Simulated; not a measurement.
# Zr3SiO8: the cell at several levels of theory, part 3 of 3

The system is Zr3SiO8 built on the tetragonal host prototype, a generated structure that needn't be the ground state.

Plane waves.

### 4 Relaxation with PBEsol

The cell of step 2 is the starting point.

input.yaml

```yaml
crystal:
  lattice:
    - [3.4673621449, 0.0, 0.0]
    - [0.0, 7.1434192398, 0.0]
    - [0.0, 0.0, 5.4647819188]
  atoms:
    - { symbol: Si, position: [0.5, 0.0, 0.4750073331] }
    - { symbol: Zr, position: [0.0, 0.7428230712, 0.0096782955] }
    - { symbol: O, position: [0.5, 0.7843189341, 0.3422225799] }
    - { symbol: O, position: [0.0, 0.0, 0.1090515286] }
    - { symbol: O, position: [0.0, 0.0, 0.5988682513] }
    - { symbol: O, position: [0.5, 0.7347333659, 0.8231703339] }
    - { symbol: Zr, position: [0.5, 0.5, 0.5245293799] }
    - { symbol: Zr, position: [0.0, 0.2571769288, 0.0096782955] }
    - { symbol: O, position: [0.5, 0.2156810659, 0.3422225799] }
    - { symbol: O, position: [0.0, 0.5, 0.2302040266] }
    - { symbol: O, position: [0.0, 0.5, 0.7121970618] }
    - { symbol: O, position: [0.5, 0.2652666341, 0.8231703339] }
kpoints:
  mp_grid: { grid: [6, 4, 4] }
hamiltonian:
  xc: pbesol
scf:
  occupations: { method: fermi_dirac, width: 0.02 }
relax:
  f_tol: 0.005
  cell: {}
```

Standard output:

```text
Engine: dft, x86_64-unknown-linux-gnu
Pseudopotentials: kind: paw
Pseudopotential: Si, paw, valence charge 4, recommended cutoff 420 eV (normal), Si.paw
Pseudopotential: Zr, paw, valence charge 12, recommended cutoff 420 eV (normal), Zr.paw
Pseudopotential: O, paw, valence charge 6, recommended cutoff 420 eV (normal), O.paw
Functional definition: PBEsol
  exchange = pbesol_x
  correlation = pbesol_c
Crystal: 12 atoms, lattice volume = 135.356 Å³
Basis set: ecut = 420 eV, 2623 PW (Γ), exchange–correlation on 48×96×80 points (8 copies of the dense FFT grid, shifted against one another)
Bands: 56, of which v1, the nominal top of the filled ones, is band 44 counted from 1 (43 counted from 0)
Symmetry: 4 space group operations
Space group: Pmm2 (ITA 25), of the structure as read, at distance tolerance 5.1e-5 Å
k-points: 36 of 96 (time reversal used)
Non-local potential: Si, projectors of the file, l = 0: 2, l = 1: 2, l = 2: 2
Non-local potential: Zr, projectors of the file, l = 0: 3, l = 1: 2, l = 2: 2, l = 3: 2
Non-local potential: O, projectors of the file, l = 0: 2, l = 1: 2, l = 2: 1
PAW form: soft (Blöchl's): semilocal exchange-correlation on the pseudo side does not see the compensation charge
PAW frozen core: Si, regenerated for the run's functional, and the local potential with it (the file was generated under x = pbe(κ = 0.804, μ = 0.2195149727645171), c = pbe(β = 0.06672455060314922))
PAW frozen core: Zr, regenerated for the run's functional, and the local potential with it (the file was generated under x = pbe(κ = 0.804, μ = 0.2195149727645171), c = pbe(β = 0.06672455060314922))
PAW frozen core: O, regenerated for the run's functional, and the local potential with it (the file was generated under x = pbe(κ = 0.804, μ = 0.2195149727645171), c = pbe(β = 0.06672455060314922))
PAW one-centre angular grid: Si, 110 points (default); XC on 64 Gauss nodes
PAW one-centre angular grid: Zr, 590 points (default); XC on 64 Gauss nodes
PAW one-centre angular grid: O, 110 points (default); XC on 64 Gauss nodes
Initial density: superposition of atomic densities (neutral atoms: chi_scale 0, normalization atom), corrected by the library's trained network
Initial wavefunctions: pseudopotential atomic-orbital guess
Functional: x = pbesol(κ = 0.804, μ = 0.12345679012345678), c = pbesol(β = 0.046)
SCF iter   1: F=—  HF=-17511.007052 eV  |F-HF|=—  |Δ(HF+E_count)|=         —  Δρ=1.78e-2  dr2=3.69e-1  ethr=1.77e-3  ⟨swp⟩=6.3  Hψ=7872  notcnv=0  defer=14
preconditioner: auto → Resta (q_TF=auto, 2.539 Å⁻¹)  ε∞=4.3  [insulator: Δε(μ)=2.590 eV  Ē_g=15.954 eV  σ=0.020 eV  W_gap=1.00  n_scr=42 (ndim 8)  ℏωp=28.9 eV  f_vac=0.010  D(μ)=0.00/eV (n_scr^D=0)  ε∞_Penn≈4.3]
SCF iter   2: F=—  HF=-17510.920455 eV  |F-HF|=—  |Δ(HF+E_count)|=   8.66e-2  Δρ=4.56e-3  dr2=1.86e-2  ethr=4.19e-4  ⟨swp⟩=2.0  Hψ=3430  notcnv=0  defer=199
SCF iter   3: F=—  HF=-17510.917247 eV  |F-HF|=—  |Δ(HF+E_count)|=   3.21e-3  Δρ=1.83e-3  dr2=3.29e-3  ethr=2.11e-5  ⟨swp⟩=2.0  Hψ=2985  notcnv=0  defer=199
SCF iter   4: F=—  HF=-17510.917232 eV  |F-HF|=—  |Δ(HF+E_count)|=   1.54e-5  Δρ=8.14e-4  dr2=7.94e-4  ethr=3.73e-6  ⟨swp⟩=2.0  Hψ=2932  notcnv=0  defer=199
SCF iter   5: F=—  HF=-17510.917160 eV  |F-HF|=—  |Δ(HF+E_count)|=   7.13e-5  Δρ=1.82e-4  dr2=4.34e-5  ethr=9.03e-7  ⟨swp⟩=2.0  Hψ=2818  notcnv=0  defer=199
SCF iter   6: F=—  HF=-17510.916968 eV  |F-HF|=—  |Δ(HF+E_count)|=   1.92e-4  Δρ=6.42e-5  dr2=5.35e-6  ethr=4.93e-8  ⟨swp⟩=2.0  Hψ=2782  notcnv=0  defer=199
SCF iter   7: F=—  HF=-17510.916970 eV  |F-HF|=—  |Δ(HF+E_count)|=   1.31e-6  Δρ=3.94e-5  dr2=1.85e-6  ethr=6.08e-9  ⟨swp⟩=2.0  Hψ=2912  notcnv=0  defer=199
SCF iter   8: F=-17510.916970 eV  HF=-17510.916970 eV  |F-HF|=5.78e-8  |Δ(HF+E_count)|=   1.28e-8  Δρ=7.51e-6  dr2=7.11e-8  ethr=1.14e-10  ⟨swp⟩=3.0  Hψ=8169  notcnv=0
SCF 1 converged in 8 iterations: F = -17510.916970 eV  dr2 = 7.11e-8
relax step   1: F+E_penalty+E_count = -17510.91696982 eV  Δ(F+E_penalty+E_count) = +0.000e0 eV  max|allowed force component| = 8.022e-2 eV/Å  Δτ_max = 0.0000 Å  P = -6.235 GPa  Ω = 135.356 Å³  (8 SCF iters, dr2 threshold 1.00e-7 eV, accepted)
[... from here on, the SCF cycles and remarks between the steps are left out ...]
relax step   2: F+E_penalty+E_count = -17511.03183904 eV  Δ(F+E_penalty+E_count) = -1.149e-1 eV  max|allowed force component| = 2.854e-1 eV/Å  Δτ_max = 0.0347 Å  P = +1.613 GPa  Ω = 129.694 Å³  energy of the carried Pulay correction = +2.854e-2 eV  (7 SCF iters, dr2 threshold 1.20e-6 eV, accepted)
relax step   3: F+E_penalty+E_count = -17511.04024894 eV  Δ(F+E_penalty+E_count) = -8.410e-3 eV  max|allowed force component| = 1.038e-1 eV/Å  Δτ_max = 0.0181 Å  P = +0.389 GPa  Ω = 130.390 Å³  energy of the carried Pulay correction = +2.497e-2 eV  (6 SCF iters, dr2 threshold 1.20e-6 eV, accepted)
relax step   4: F+E_penalty+E_count = -17511.04257898 eV  Δ(F+E_penalty+E_count) = -2.330e-3 eV  max|allowed force component| = 8.062e-2 eV/Å  Δτ_max = 0.0075 Å  P = +0.027 GPa  Ω = 130.388 Å³  energy of the carried Pulay correction = +2.498e-2 eV  (4 SCF iters, dr2 threshold 1.20e-6 eV, accepted)
relax step   5: F+E_penalty+E_count = -17511.04523947 eV  Δ(F+E_penalty+E_count) = -2.660e-3 eV  max|allowed force component| = 4.679e-2 eV/Å  Δτ_max = 0.0099 Å  P = -0.092 GPa  Ω = 130.169 Å³  energy of the carried Pulay correction = +2.610e-2 eV  (6 SCF iters, dr2 threshold 4.06e-7 eV, accepted)
relax step   6: F+E_penalty+E_count = -17511.04664790 eV  Δ(F+E_penalty+E_count) = -1.408e-3 eV  max|allowed force component| = 4.260e-2 eV/Å  Δτ_max = 0.0072 Å  P = -0.031 GPa  Ω = 129.986 Å³  energy of the carried Pulay correction = +2.704e-2 eV  (5 SCF iters, dr2 threshold 3.20e-7 eV, accepted)
relax step   7: F+E_penalty+E_count = -17511.04700803 eV  Δ(F+E_penalty+E_count) = -3.601e-4 eV  max|allowed force component| = 5.424e-2 eV/Å  Δτ_max = 0.0087 Å  P = -0.000 GPa  Ω = 129.967 Å³  energy of the carried Pulay correction = +2.714e-2 eV  (6 SCF iters, dr2 threshold 1.13e-7 eV, accepted)
relax step   8: F+E_penalty+E_count = -17511.04754776 eV  Δ(F+E_penalty+E_count) = -5.397e-4 eV  max|allowed force component| = 2.088e-2 eV/Å  Δτ_max = 0.0076 Å  P = -0.036 GPa  Ω = 129.927 Å³  energy of the carried Pulay correction = +2.734e-2 eV  (6 SCF iters, dr2 threshold 1.84e-7 eV, accepted)
relax step   9: F+E_penalty+E_count = -17511.04785559 eV  Δ(F+E_penalty+E_count) = -3.078e-4 eV  max|allowed force component| = 1.920e-2 eV/Å  Δτ_max = 0.0088 Å  P = -0.058 GPa  Ω = 129.903 Å³  energy of the carried Pulay correction = +2.746e-2 eV  (6 SCF iters, dr2 threshold 2.80e-8 eV, accepted)
relax step  10: F+E_penalty+E_count = -17511.04858527 eV  Δ(F+E_penalty+E_count) = -7.297e-4 eV  max|allowed force component| = 1.606e-2 eV/Å  Δτ_max = 0.0123 Å  P = +0.064 GPa  Ω = 129.775 Å³  energy of the carried Pulay correction = +2.812e-2 eV  (7 SCF iters, dr2 threshold 2.30e-8 eV, accepted)
relax step  11: F+E_penalty+E_count = -17511.04844097 eV  Δ(F+E_penalty+E_count) = +1.443e-4 eV  max|allowed force component| = 1.748e-3 eV/Å  Δτ_max = 0.0025 Å  P = +0.006 GPa  Ω = 129.812 Å³  energy of the carried Pulay correction = +2.793e-2 eV  (5 SCF iters, dr2 threshold 2.72e-8 eV, accepted)
relax step  12: F+E_penalty+E_count = -17511.02647564 eV  Δ(F+E_penalty+E_count) = +2.197e-2 eV  max|allowed force component| = 2.882e-3 eV/Å  Δτ_max = 0.0000 Å  P = -0.300 GPa  Ω = 129.812 Å³  stress off target by 3.54e-1 GPa  SCF on the basis re-selected at this cell (its energy is not comparable with the rows above)  (7 SCF iters)
relax step  13: F+E_penalty+E_count = -17511.02885486 eV  Δ(F+E_penalty+E_count) = -2.379e-3 eV  max|allowed force component| = 2.816e-2 eV/Å  Δτ_max = 0.0151 Å  P = +0.039 GPa  Ω = 129.386 Å³  energy of the carried Pulay correction = +2.141e-3 eV  (6 SCF iters, dr2 threshold 3.14e-7 eV, accepted)
relax step  14: F+E_penalty+E_count = -17511.02872480 eV  Δ(F+E_penalty+E_count) = +1.301e-4 eV  max|allowed force component| = 2.001e-2 eV/Å  Δτ_max = 0.0073 Å  P = -0.031 GPa  Ω = 129.438 Å³  energy of the carried Pulay correction = +1.854e-3 eV  (6 SCF iters, dr2 threshold 1.29e-7 eV, accepted)
relax step  15: F+E_penalty+E_count = -17511.02877433 eV  Δ(F+E_penalty+E_count) = -4.953e-5 eV  max|allowed force component| = 8.718e-3 eV/Å  Δτ_max = 0.0041 Å  P = +0.011 GPa  Ω = 129.440 Å³  energy of the carried Pulay correction = +1.850e-3 eV  (6 SCF iters, dr2 threshold 2.50e-8 eV, accepted)
relax step  16: F+E_penalty+E_count = -17511.02874436 eV  Δ(F+E_penalty+E_count) = +2.996e-5 eV  max|allowed force component| = 1.118e-3 eV/Å  Δτ_max = 0.0005 Å  P = +0.008 GPa  Ω = 129.448 Å³  energy of the carried Pulay correction = +1.815e-3 eV  (5 SCF iters, dr2 threshold 7.35e-9 eV, accepted)
relax step  17: F+E_penalty+E_count = -17511.02690066 eV  Δ(F+E_penalty+E_count) = +1.844e-3 eV  max|allowed force component| = 9.955e-4 eV/Å  Δτ_max = 0.0000 Å  P = -0.006 GPa  Ω = 129.448 Å³  stress off target by 2.74e-2 GPa  SCF on the basis re-selected at this cell (its energy is not comparable with the rows above)  (5 SCF iters)
basis re-selected at this cell: Δ(F+E_penalty+E_count) = +1.844e-3 eV, ΔP = -0.013 GPa vs the last step (what re-selecting the basis moved, of the pressure what is left beyond the Pulay correction that the steps carried, after the strain that the cell walked since its last selection, with what the two solves' SCF thresholds leave and, on support functions, any second-order correction that the steps lacked; it is no measure of the basis error at this ecutwfc). This SCF's stress stands 2.74e-2 GPa from its target on what of the cell is left free (relax.cell.stress_tol is 5.00e-2 GPa) and its largest allowed force component is 9.95e-4 eV/Å (relax.f_tol is 5.00e-3 eV/Å): within both
SCF converged after 5 iterations
Free energy (F): -17511.026901 eV
Harris-Foulkes:  -17511.026901 eV  (|F-HF|=1.82e-11)
Internal energy: -17511.026901 eV  (E = F + TS)
E sigma→0 (E₀):  -17511.026901 eV
Fermi energy:    11.895403 eV
--- Per-component energies (eV) ---
  E_band       = -237.057883
  E_kinetic    = 2459.787112
  E_local      = -4424.652570  (includes V_loc(G=0)·N_el)
  E_nonlocal   = 640.595149
  E_hartree    = 1496.646440
  E_xc         = -1127.212679
  E_vxc        = -1377.067490  (∫ρ·V_xc dr)
  E_paw        = -10415.351121  (= ΣΔE_a)
  E_vpaw       = -529.032512  (= ΣTr[D̂ρ^β])
  E_aug_tail   = 0.019796  (compensation charges beyond the density's cutoff)
  E_ewald      = -6141.670052
  E_core_change = 0.811025  (= ΣΔE_core)
  E_smearing   = -0.000000  (= −TS)
  E_closure    = 0.000000  (closes the sum)
  Σ components = -17511.026901   (vs F -17511.026901, Δ=0.00e0)
--- Forces (eV/Å), atoms counted from 1 ---
  atom   1  Si     0.00000000     0.00000000     0.00067084
  atom   2  Zr    -0.00000000     0.00009106     0.00003745
  atom   3  O     -0.00000000    -0.00099549    -0.00055718
  atom   4  O      0.00000000     0.00000000    -0.00021903
  atom   5  O     -0.00000000    -0.00000000     0.00030234
  atom   6  O      0.00000000    -0.00020736     0.00001654
  atom   7  Zr     0.00000000     0.00000000    -0.00022992
  atom   8  Zr    -0.00000000    -0.00009106     0.00003745
  atom   9  O     -0.00000000     0.00099549    -0.00055718
  atom  10  O      0.00000000     0.00000000     0.00044464
  atom  11  O     -0.00000000    -0.00000000     0.00003964
  atom  12  O      0.00000000     0.00020736     0.00001654
  max |Σ_I F_I| component: 2.14e-6 eV/Å
--- Stress (GPa, compression-positive) ---
        0.025269       0.000000       0.000000
        0.000000      -0.027399       0.000000
        0.000000       0.000000      -0.014645
  P = ⅓ Tr σ = -0.0056 GPa (-0.056 kbar)
--- Band table (eV; the first three rows and the last of 36) ---
  k-point 0: bands = ["-37.5232", "-36.7456", "-36.7192", "-15.9578", "-15.6493", "-15.6231", "-15.5510", "-15.0622", "-15.0422", "-14.8819", "-14.8211", "-14.7974", "-8.1923", "-6.9738", "-6.8352", "-6.0794", "-5.9894", "-5.9255", "-5.8679", "-4.9851", "4.4579", "4.7653", "5.1454", "5.3632", "5.5016", "5.5550", "6.1098", "6.3658", "6.4909", "7.1408", "7.6173", "7.7160", "7.8364", "8.4401", "8.6045", "8.6495", "8.6660", "8.6905", "9.0299", "9.2466", "9.4955", "9.9524", "10.1147", "10.5188", "13.2388", "14.4613", "14.8399", "15.1049", "15.4293", "15.5881", "16.0923", "16.2479", "17.0710", "17.0978", "17.6560", "17.9222"]
[... 3 lines left out ...]
--- Relaxed structure (15 steps of the walk, 15 accepted, 2 SCFs on fresh bases) ---
  F+E_penalty+E_count = -17511.02690066 eV   max|allowed force component| = 9.955e-4 eV/Å   (the final SCF, on the basis selected at the relaxed cell)
  cell:  # Å, volume = 129.4477 Å³
    - [3.4565748323715577, -2.4609972717109453e-33, 2.926371652571231e-34]
    - [-5.0701180105149606e-33, 7.0127380361284, -1.6291232562803986e-17]
    - [4.612146705870365e-34, -1.2462943886612707e-17, 5.340241812898571]
  atoms:
    - { symbol: Si, position: [0.5, 3.385087476438134e-19, 0.4849442315341699] }
    - { symbol: Zr, position: [-5.785888354217318e-37, 0.7451819406330972, 0.004761388955607207] }
    - { symbol: O, position: [0.5, 0.783252829481903, 0.3391003626395227] }
    - { symbol: O, position: [-5.785888354218099e-37, 6.277179397811222e-19, 0.12579871007559956] }
    - { symbol: O, position: [-5.785888354217912e-37, 5.149713543225859e-19, 0.6129604820347434] }
    - { symbol: O, position: [0.5, 0.742234101776909, 0.8139946763222506] }
    - { symbol: Zr, position: [0.5, 0.49999999999999994, 0.5194802865737068] }
    - { symbol: Zr, position: [-5.7858883542181715e-37, 0.25481805936690294, 0.0047613889556072046] }
    - { symbol: O, position: [0.5, 0.21674717051809672, 0.3391003626395227] }
    - { symbol: O, position: [-5.785888354218019e-37, 0.49999999999999994, 0.22743310337959782] }
    - { symbol: O, position: [-5.785888354217377e-37, 0.49999999999999994, 0.7136703304674203] }
    - { symbol: O, position: [0.5, 0.2577658982230909, 0.8139946763222506] }
```

It took 30 s on 1 × NVIDIA H100 80GB HBM3 with 2 threads of AMD EPYC 7R13 (Zen 3), shared host; peak host memory 1.4 GiB.

The steps:

```csv
step,energy change (meV/atom),largest force (eV/Å),pressure (GPa),volume (Å³/atom)
1,0.0,0.0802,-6.23,11.280
2,-9.6,0.2854,1.61,10.808
3,-10.3,0.1038,0.39,10.866
4,-10.5,0.0806,0.03,10.866
5,-10.7,0.0468,-0.09,10.847
6,-10.8,0.0426,-0.03,10.832
7,-10.8,0.0542,0.00,10.831
8,-10.9,0.0209,-0.04,10.827
9,-10.9,0.0192,-0.06,10.825
10,-11.0,0.0161,0.06,10.815
11,-11.0,0.0017,0.01,10.818
12,-9.1,0.0029,-0.30,10.818
13,-9.3,0.0282,0.04,10.782
14,-9.3,0.0200,-0.03,10.786
15,-9.3,0.0087,0.01,10.787
16,-9.3,0.0011,0.01,10.787
17,-9.2,0.0010,-0.01,10.787
```

Steps 12, 17 solve the same cell on a plane-wave basis chosen anew, so the energy can jump there without a move.

The table lists every geometry solved, with passes on a fresh basis, whose energies don't compare exactly with the rows above.

|  | before | after | change |
| --- | --- | --- | --- |
| a (Å) | 3.467 | 3.457 | -0.31 % |
| b (Å) | 7.143 | 7.013 | -1.83 % |
| c (Å) | 5.465 | 5.340 | -2.28 % |
| volume (Å³/atom) | 11.280 | 10.787 | -4.37 % |
| shortest distance (Å) | 1.703 | 1.708 | +0.29 % |
| space group | Pmm2 | Pmm2 | same |

### 5 Results

The summary covers parts 1 to 3.

| level | a (Å) | b (Å) | c (Å) | volume (Å³/atom) | space group | SCF geometries |
| --- | --- | --- | --- | --- | --- | --- |
| PBE | 3.467 | 7.143 | 5.465 | 11.280 | Pmm2 | 28 |
| r2SCAN | 3.424 | 7.152 | 5.411 | 11.041 | Pmm2 | 13 |
| PBEsol | 3.457 | 7.013 | 5.340 | 10.787 | Pmm2 | 17 |

In words: From the start to the first minimum the volume moved by +18.2 %. The volume runs from PBEsol (least) to PBE (most), a spread of 4.6 %, or 1.5 % in length if all axes shared it alike. The meshes differ: PBE 8×4×6, r2SCAN 6×4×4, PBEsol 6×4×4.
